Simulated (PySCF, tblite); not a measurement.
# SiF4: Lewis adducts, NMR shifts

What do calculations give for the Lewis adducts, NMR shifts of SiF4 (`F[Si](F)(F)F`)?

Computed with tblite 0.8.0 and PySCF 2.14.0 and routines of our own; the level stands in each step. Atoms count from 0.

## Step 1: The starting structure

5 atoms, charge 0, multiplicity 1; geometry from: start built from the parent or by distance geometry.

## Step 2: Optimising the geometry with GFN2-xTB

The job: settings as JSON, then the geometry in Å.

```
{"job": {"kind": "relax", "xc": "GFN2-xTB", "basis": "xTB"}, "charge": 0, "multiplicity": 1}
F      1.666200    -0.183800     0.291300
Si     0.002600     0.022700    -0.042800
F     -0.322800     1.603900    -0.389800
F     -0.851500    -0.400200     1.350700
F     -0.477300    -1.036800    -1.243700
```

On the command line:

```bash
> OMP_NUM_THREADS=1 python redox_run.py task.json out
```

One launch serves the whole session: the jobs run in the order shown.

The program printed:

```text
step      E/eV     max force
  0    -567.80204    3.534
  1    -568.31061    2.603
  2    -568.42643    3.556
  3    -568.64298    0.901
  4    -568.66051    0.236
  5    -568.66216    0.125
  6    -568.66282    0.137
  7    -568.66529    0.084
  8    -568.66554    0.034
  9    -568.66558    0.019
 10    -568.66560    0.021
 11    -568.66567    0.033
 12    -568.66574    0.038
 13    -568.66580    0.024
 14    -568.66581    0.007
```

Along the way:

```tsv
step	energy from step 0 (eV)	largest force (eV/Å)
0	0.0000	3.5338
1	-0.5086	2.6031
2	-0.6244	3.5558
3	-0.8409	0.9006
4	-0.8585	0.2359
5	-0.8601	0.1245
6	-0.8608	0.1372
7	-0.8632	0.0845
8	-0.8635	0.0342
9	-0.8635	0.0194
10	-0.8636	0.0205
11	-0.8636	0.0333
12	-0.8637	0.0380
13	-0.8638	0.0244
14	-0.8638	0.0073
```

Distances of close pairs at the start and the end, largest changes first:

```tsv
bond	before (Å)	after (Å)	change (Å)
F0–Si1	1.709	1.566	-0.143
Si1–F3	1.688	1.566	-0.122
Si1–F4	1.672	1.566	-0.106
Si1–F2	1.651	1.566	-0.085
```

The end geometry stands in the next job.

## Step 3: Infrared spectrum with GFN2-xTB

The job: settings as JSON, then the geometry in Å.

```
{"job": {"kind": "ir", "xc": "GFN2-xTB", "basis": "xTB"}, "charge": 0, "multiplicity": 1}
F      1.537500    -0.169542     0.258738
Si     0.003593     0.001235    -0.006849
F     -0.297879     1.488833    -0.392038
F     -0.795114    -0.375087     1.286563
F     -0.430856    -0.939734    -1.180784
```

The program printed:

```text
mode    cm-1     km/mol
  1     170.0      0.00
  2     170.1      0.00
  3     270.1     80.84
  4     270.2     80.83
  5     270.2     80.83
  6     786.4      0.00
  7    1018.2    309.02
  8    1018.4    309.05
  9    1018.6    309.08
ZPE 29.861  H(298)-E 47.075  G(298)-E -41.518 kJ/mol  S 297.14 J/(mol K)
```

Which atoms move in the most intense modes:

```tsv
cm⁻¹	km/mol	atoms
270	80.8	Si1 25 %, F2 19 %, F4 19 %, F3 19 %
270	80.8	Si1 25 %, F4 19 %, F3 19 %, F0 19 %
270	80.8	Si1 25 %, F0 19 %, F2 19 %, F3 19 %
1018	309.0	Si1 49 %, F3 25 %, F0 25 %
1018	309.1	Si1 49 %, F4 34 %, F3 12 %
1019	309.1	Si1 49 %, F2 38 %
```

## Step 4: Geometry optimisation at PBE0-D3(BJ)/ma-def2-SVP

The job: settings as JSON, then the geometry in Å.

```
{"job": {"xc": "PBE0", "basis": "ma-def2-SVP", "d3": "d3bj", "grid": 1, "kind": "geom"}, "charge": 0, "multiplicity": 1}
F      1.537500    -0.169542     0.258738
Si     0.003593     0.001235    -0.006849
F     -0.297879     1.488833    -0.392038
F     -0.795114    -0.375087     1.286563
F     -0.430856    -0.939734    -1.180784
```

The program printed:

```text
step   0  E = -688.22738080  max force = 0.020533
step   1  E = -688.22932869  max force = 0.000522
step   2  E = -688.22935017  max force = 0.000247
step   3  E = -688.22945217  max force = 0.001721
step   4  E = -688.22948320  max force = 0.000744
step   5  E = -688.22950984  max force = 0.000338
step   6  E = -688.22951558  max force = 0.000281
optimisation converged
```

Run time: 14 s. Hardware: 1 thread of Arm Neoverse V2, shared host.

The steps of the relaxation:

```tsv
step	energy from step 0 (eV)	largest force component (eV/Å)
0	0.0000	1.0558
1	-0.0530	0.0268
2	-0.0536	0.0127
3	-0.0564	0.0885
4	-0.0572	0.0383
5	-0.0579	0.0174
6	-0.0581	0.0144
```

Distances of close pairs at the start and the end, largest changes first:

```tsv
bond	before (Å)	after (Å)	change (Å)
Si1–F4	1.566	1.591	+0.025
Si1–F3	1.566	1.591	+0.025
F0–Si1	1.566	1.591	+0.025
Si1–F2	1.566	1.590	+0.024
```

The end geometry:

```tsv
atom	x (Å)	y (Å)	z (Å)
F0	1.5557	-0.2544	0.2271
Si1	0.0033	0.0009	-0.0069
F2	-0.2482	1.5564	-0.2227
F3	-0.8131	-0.4993	1.2635
F4	-0.4783	-0.7984	-1.2952
```

```tsv
at the end point	value
point group (found at 0.08 Å tolerance)	Td
rotational constants (GHz, main isotopes)	3.946, 3.944, 3.939
dipole moment (D)	0.01
```

## Step 5: Geometry optimisation with GFN2-xTB

This step treats C₅H₅N, `c1ccncc1`.

The job: settings as JSON, then the geometry in Å.

```
{"job": {"kind": "relax", "xc": "GFN2-xTB", "basis": "xTB"}, "charge": 0, "multiplicity": 1}
N     -1.530400    -0.261000     0.000600
C     -0.725900    -1.326800    -0.007900
C      0.656700    -1.079700     0.012700
C      1.160700     0.220200    -0.025200
C      0.256700     1.245400    -0.001900
C     -1.096800     0.998000    -0.016600
H     -1.112100    -2.348200     0.015300
H      1.332700    -1.903400     0.021600
H      2.259300     0.371000    -0.009900
H      0.597700     2.282300    -0.019200
H     -1.787900     1.807500    -0.021400
```

The program printed:

```text
step      E/eV     max force
  0    -439.24292    2.186
  1    -439.37317    1.100
  2    -439.42180    0.837
  3    -439.44923    0.354
  4    -439.45612    0.253
  5    -439.46066    0.217
  6    -439.46332    0.213
  7    -439.46544    0.112
  8    -439.46619    0.091
  9    -439.46651    0.051
 10    -439.46664    0.031
 11    -439.46671    0.020
 12    -439.46674    0.024
 13    -439.46678    0.020
 14    -439.46680    0.012
 15    -439.46681    0.007
```

Relaxation path:

```tsv
step	energy from step 0 (eV)	largest force (eV/Å)
0	0.0000	2.1863
1	-0.1302	1.1004
2	-0.1789	0.8371
3	-0.2063	0.3542
4	-0.2132	0.2532
5	-0.2177	0.2174
6	-0.2204	0.2132
7	-0.2225	0.1116
8	-0.2233	0.0915
9	-0.2236	0.0511
10	-0.2237	0.0309
11	-0.2238	0.0198
12	-0.2238	0.0236
13	-0.2239	0.0199
14	-0.2239	0.0121
15	-0.2239	0.0073
```

Close pairs (by a distance rule), those that changed most:

```tsv
bond	before (Å)	after (Å)	change (Å)
C3–H8	1.109	1.081	-0.028
C3–C4	1.367	1.386	+0.019
C5–H10	1.064	1.082	+0.018
C1–C2	1.405	1.387	-0.018
N0–C1	1.335	1.322	-0.014
C2–H7	1.066	1.079	+0.014
C4–H9	1.092	1.079	-0.012
C4–C5	1.376	1.387	+0.011
```

The next job starts from the end point, and lists it.

## Step 6: Infrared spectrum with GFN2-xTB

The job: settings as JSON, then the geometry in Å.

```
{"job": {"kind": "ir", "xc": "GFN2-xTB", "basis": "xTB"}, "charge": 0, "multiplicity": 1}
N     -1.560493    -0.269241    -0.005201
C     -0.697783    -1.270396     0.004811
C      0.677717    -1.092289     0.005260
C      1.171195     0.202739    -0.006479
C      0.272123     1.257319    -0.014565
C     -1.083219     0.963137    -0.013232
H     -1.133841    -2.261247     0.012548
H      1.342289    -1.942614     0.015182
H      2.236282     0.386611    -0.009441
H      0.612865     2.281275    -0.021413
H     -1.826285     1.750047    -0.019398
```

The program printed:

```text
mode    cm-1     km/mol
  1     326.5      0.00
  2     375.8      3.50
  3     581.3      3.94
  4     616.9      0.59
  5     687.3     16.37
  6     720.4      6.52
  7     892.1      0.00
  8     912.6      0.57
  9     925.7      0.00
 10     937.4      0.02
 11     986.2     11.93
 12    1081.2      1.01
 13    1098.4      1.23
 14    1101.5      3.53
 15    1165.5      0.00
 16    1207.9      2.29
 17    1275.3      1.56
 18    1284.3      1.34
 19    1409.9      7.13
 20    1450.1      6.79
 21    1574.5      8.96
 22    1582.9     44.94
 23    3054.2     29.10
 24    3056.9     30.49
 25    3069.2     21.68
 26    3090.2     67.72
 27    3093.4     23.98
ZPE 224.645  H(298)-E 238.930  G(298)-E 154.081 kJ/mol  S 284.59 J/(mol K)
```

Which atoms move in the most intense modes:

```tsv
cm⁻¹	km/mol	atoms
687	16.4	N0 16 %, C2 14 %, C4 14 %, H10 11 %
986	11.9	N0 23 %, C3 15 %, C4 15 %, C2 15 %
1583	44.9	C5 22 %, C1 22 %, C2 20 %, C4 20 %
3054	29.1	H6 90 %
3057	30.5	H10 90 %
3069	21.7	H8 80 %
3090	67.7	H7 56 %, H9 34 %
3093	24.0	H9 50 %, H7 28 %, H8 12 %
```

## Step 7: Relaxing the molecule at PBE0-D3(BJ)/ma-def2-SVP

This step treats C₅H₅N, `c1ccncc1`.

The job, as its differences from that of step 6:

```diff
@@ -1,2 +1,2 @@
-{"job": {"kind": "ir", "xc": "GFN2-xTB", "basis": "xTB"}, "charge": 0, "multiplicity": 1}
+{"job": {"xc": "PBE0", "basis": "ma-def2-SVP", "d3": "d3bj", "grid": 1, "kind": "geom"}, "charge": 0, "multiplicity": 1}
 N     -1.560493    -0.269241    -0.005201
```

The program printed:

```text
step   0  E = -247.82392359  max force = 0.010024
step   1  E = -247.82502267  max force = 0.001458
step   2  E = -247.82502940  max force = 0.000083
optimisation converged
```

Wall time 15 s (1 thread of Arm Neoverse V2, shared host).

Step by step:

```tsv
step	energy from step 0 (eV)	largest force component (eV/Å)
0	0.0000	0.5155
1	-0.0299	0.0750
2	-0.0301	0.0043
```

Close pairs (by a distance rule), those that changed most:

```tsv
bond	before (Å)	after (Å)	change (Å)
C5–H10	1.082	1.096	+0.014
C1–H6	1.083	1.096	+0.013
C4–H9	1.079	1.092	+0.013
C2–H7	1.079	1.092	+0.013
C3–H8	1.081	1.093	+0.012
N0–C5	1.322	1.331	+0.010
N0–C1	1.322	1.331	+0.009
C4–C5	1.387	1.396	+0.009
```

Where it ended (Å):

```
N    -1.57510   -0.27710   -0.00323
C    -0.70034   -1.28040    0.00495
C     0.68303   -1.09539    0.00409
C     1.17621    0.20728   -0.00581
C     0.26773    1.26319   -0.01441
C    -1.09565    0.96462   -0.01268
H    -1.12142   -2.29227    0.01269
H     1.35377   -1.95716    0.01111
H     2.25276    0.39678   -0.00679
H     0.60406    2.30216   -0.02238
H    -1.83670    1.77212   -0.01937
```

```tsv
at the end point	value
point group (found at 0.08 Å tolerance)	C2v
rotational constants (GHz, main isotopes)	6.045, 5.836, 2.969
dipole moment (D)	2.37
```

## Step 8: Single point (SiF₄): wB97X-D3(BJ)/ma-def2-SVP

Geometry: PBE0-D3(BJ)/ma-def2-SVP.

The job: settings as JSON, then the geometry in Å.

```
{"job": {"kind": "sp", "xc": "wB97X", "basis": "ma-def2-SVP", "d3": "d3bj", "grid": 2}, "charge": 0, "multiplicity": 1}
F      1.555711    -0.254371     0.227082
Si     0.003267     0.000912    -0.006915
F     -0.248181     1.556367    -0.222700
F     -0.813060    -0.499329     1.263515
F     -0.478341    -0.798410    -1.295188
```

The program printed:

```text
coarse grid: 5968 points
cycle   1  E = -688.5366120267  dE =  3.929e-01  |g| = 8.332e-01  |ddm| = 2.432e+00
cycle   2  E = -688.5617842184  dE = -2.517e-02  |g| = 8.162e-01  |ddm| = 1.490e+00
cycle   3  E = -688.6621366326  dE = -1.004e-01  |g| = 5.263e-02  |ddm| = 5.825e-01
cycle   4  E = -688.6625753809  dE = -4.387e-04  |g| = 6.774e-03  |ddm| = 4.734e-02
cycle   5  E = -688.6625973900  dE = -2.201e-05  |g| = 6.323e-04  |ddm| = 1.441e-02
cycle   6  E = -688.6625976219  dE = -2.320e-07  |g| = 1.256e-04  |ddm| = 2.407e-03
final grid: 58344 points
cycle   7  E = -688.7633187241  dE = -1.551e-05  |g| = 7.751e-03  |ddm| = 1.566e-02
cycle   8  E = -688.7633186059  dE =  1.182e-07  |g| = 7.915e-03  |ddm| = 8.812e-03
cycle   9  E = -688.7633278082  dE = -9.202e-06  |g| = 9.247e-05  |ddm| = 4.725e-03
cycle  10  E = -688.7633278111  dE = -2.886e-09  |g| = 2.481e-05  |ddm| = 1.614e-04
converged SCF energy = -688.7633278111
```

It took 1.7 s on 1 thread of Arm Neoverse V2, shared host.

## Step 9: Optimising the geometry with GFN2-xTB

This step treats SiHF4−, `F[SiH-](F)(F)F`.

The job: settings as JSON, then the geometry in Å.

```
{"job": {"kind": "relax", "xc": "GFN2-xTB", "basis": "xTB"}, "charge": -1, "multiplicity": 1}
F      1.572000    -0.260500     0.221800
Si    -0.007500     0.009600    -0.029900
F     -0.230700     1.548800    -0.219500
F     -0.815600    -0.484700     1.242900
F     -0.481600    -0.802300    -1.283900
H      0.269600    -1.475000     0.050000
```

The program printed:

```text
step      E/eV     max force
  0    -584.84240    7.900
  1    -586.79140    3.934
  2    -588.11515    2.146
  3    -588.47174    2.031
  4    -588.63917    1.519
  5    -588.74264    0.827
  6    -588.77073    0.485
  7    -588.78377    0.221
  8    -588.78475    0.094
  9    -588.78531    0.086
 10    -588.78559    0.073
 11    -588.78574    0.037
 12    -588.78577    0.011
 13    -588.78577    0.011
 14    -588.78578    0.013
 15    -588.78579    0.011
 16    -588.78579    0.004
```

Step by step:

```tsv
step	energy from step 0 (eV)	largest force (eV/Å)
0	0.0000	7.9000
1	-1.9490	3.9335
2	-3.2727	2.1463
3	-3.6293	2.0315
4	-3.7968	1.5191
5	-3.9002	0.8269
6	-3.9283	0.4852
7	-3.9414	0.2210
8	-3.9424	0.0942
9	-3.9429	0.0857
10	-3.9432	0.0727
11	-3.9433	0.0371
12	-3.9434	0.0110
13	-3.9434	0.0110
14	-3.9434	0.0133
15	-3.9434	0.0109
16	-3.9434	0.0037
```

Distances of close pairs at the start and the end, largest changes first:

```tsv
bond	before (Å)	after (Å)	change (Å)
Si1–F2	1.567	1.658	+0.091
Si1–F4	1.567	1.656	+0.089
Si1–F3	1.587	1.651	+0.064
F0–Si1	1.622	1.656	+0.034
Si1–H5	1.512	1.492	-0.021
```

The final coordinates are the input of the step that follows.

## Step 10: Vibrational analysis with GFN2-xTB

The job: settings as JSON, then the geometry in Å.

```
{"job": {"kind": "ir", "xc": "GFN2-xTB", "basis": "xTB"}, "charge": -1, "multiplicity": 1}
F      1.669684     0.043941     0.212968
Si     0.062958    -0.294385    -0.002543
F     -0.196316     1.330664    -0.203149
F     -0.928258    -0.257543     1.317230
F     -0.615723    -0.529956    -1.494846
H      0.313944    -1.756853     0.151761
```

The program printed:

```text
mode    cm-1     km/mol
  1      14.0      2.08
  2      67.2      2.59
  3     346.3     24.68
  4     355.2     25.19
  5     404.8     98.01
  6     499.6     21.01
  7     705.2    240.26
  8     729.0    399.22
  9     730.0    375.19
 10     923.4    164.19
 11     956.7    149.89
 12    2038.4    491.49
ZPE 46.473  H(298)-E 65.234  G(298)-E -33.697 kJ/mol  S 331.81 J/(mol K)
```

Which atoms move in the most intense modes:

```tsv
cm⁻¹	km/mol	atoms
355	25.2	F2 46 %, F4 23 %, F0 22 %
405	98.0	F2 29 %, Si1 25 %, F4 16 %, F0 16 %
705	240.3	F2 48 %, Si1 38 %
729	399.2	Si1 55 %, F0 25 %, F4 20 %
730	375.2	Si1 53 %, F3 34 %
923	164.2	H5 94 %
957	149.9	H5 94 %
2038	491.5	H5 97 %
```

## Step 11: Optimising the geometry at PBE0-D3(BJ)/ma-def2-SVP

This step treats SiHF₄−, `F[SiH-](F)(F)F`.

The job, as its differences from that of step 10:

```diff
@@ -1,2 +1,2 @@
-{"job": {"kind": "ir", "xc": "GFN2-xTB", "basis": "xTB"}, "charge": -1, "multiplicity": 1}
+{"job": {"xc": "PBE0", "basis": "ma-def2-SVP", "d3": "d3bj", "grid": 1, "kind": "geom"}, "charge": -1, "multiplicity": 1}
 F      1.669684     0.043941     0.212968
```

The program printed:

```text
step   0  E = -688.87465363  max force = 0.025300
step   1  E = -688.87733980  max force = 0.004504
step   2  E = -688.87748999  max force = 0.000808
step   3  E = -688.87751292  max force = 0.000670
step   4  E = -688.87752683  max force = 0.000310
optimisation converged
```

Run time: 12 s. Hardware: 1 thread of Arm Neoverse V2, shared host.

Relaxation path:

```tsv
step	energy from step 0 (eV)	largest force component (eV/Å)
0	0.0000	1.3010
1	-0.0731	0.2316
2	-0.0772	0.0415
3	-0.0778	0.0345
4	-0.0782	0.0159
```

Close pairs (by a distance rule), those that changed most:

```tsv
bond	before (Å)	after (Å)	change (Å)
Si1–F2	1.658	1.694	+0.037
Si1–F3	1.651	1.684	+0.033
Si1–F4	1.656	1.683	+0.027
F0–Si1	1.656	1.683	+0.027
Si1–H5	1.492	1.514	+0.022
```

The final coordinates are the input of the step that follows.

```tsv
at the end point	value
point group (found at 0.08 Å tolerance)	C3v
rotational constants (GHz, main isotopes)	3.971, 3.940, 3.131
```

## Step 12: Single point (SiHF₄−): wB97X-D3(BJ)/ma-def2-SVP

Geometry: PBE0-D3(BJ)/ma-def2-SVP.

The job: settings as JSON, then the geometry in Å.

```
{"job": {"kind": "sp", "xc": "wB97X", "basis": "ma-def2-SVP", "d3": "d3bj", "grid": 2}, "charge": -1, "multiplicity": 1}
F      1.694859     0.071568     0.162287
Si     0.058127    -0.284641     0.002523
F     -0.259617     1.368907    -0.186000
F     -0.939757    -0.292109     1.358642
F     -0.583447    -0.557837    -1.529225
H      0.336233    -1.762659     0.175624
```

The program printed:

```text
coarse grid: 6592 points
cycle   1  E = -689.1692478034  dE = -7.671e-03  |g| = 9.370e-01  |ddm| = 2.354e+00
cycle   2  E = -689.1665109966  dE =  2.737e-03  |g| = 1.023e+00  |ddm| = 1.245e+00
cycle   3  E = -689.3230457634  dE = -1.565e-01  |g| = 3.548e-02  |ddm| = 5.794e-01
cycle   4  E = -689.3233622720  dE = -3.165e-04  |g| = 2.276e-02  |ddm| = 6.878e-02
cycle   5  E = -689.3234538128  dE = -9.154e-05  |g| = 7.827e-03  |ddm| = 3.025e-02
cycle   6  E = -689.3234662503  dE = -1.244e-05  |g| = 9.006e-04  |ddm| = 1.557e-02
cycle   7  E = -689.3234668042  dE = -5.539e-07  |g| = 2.091e-04  |ddm| = 7.404e-03
final grid: 63720 points
cycle   8  E = -689.4220125903  dE = -1.102e-05  |g| = 7.942e-03  |ddm| = 1.833e-02
cycle   9  E = -689.4220119827  dE =  6.076e-07  |g| = 8.349e-03  |ddm| = 8.810e-03
cycle  10  E = -689.4220222893  dE = -1.031e-05  |g| = 1.980e-04  |ddm| = 4.432e-03
cycle  11  E = -689.4220222972  dE = -7.901e-09  |g| = 1.521e-04  |ddm| = 3.832e-04
cycle  12  E = -689.4220223015  dE = -4.292e-09  |g| = 2.585e-05  |ddm| = 1.790e-04
converged SCF energy = -689.4220223015
```

Run time: 2.2 s. Hardware: 1 thread of Arm Neoverse V2, shared host.

[end of part 1 of 4]
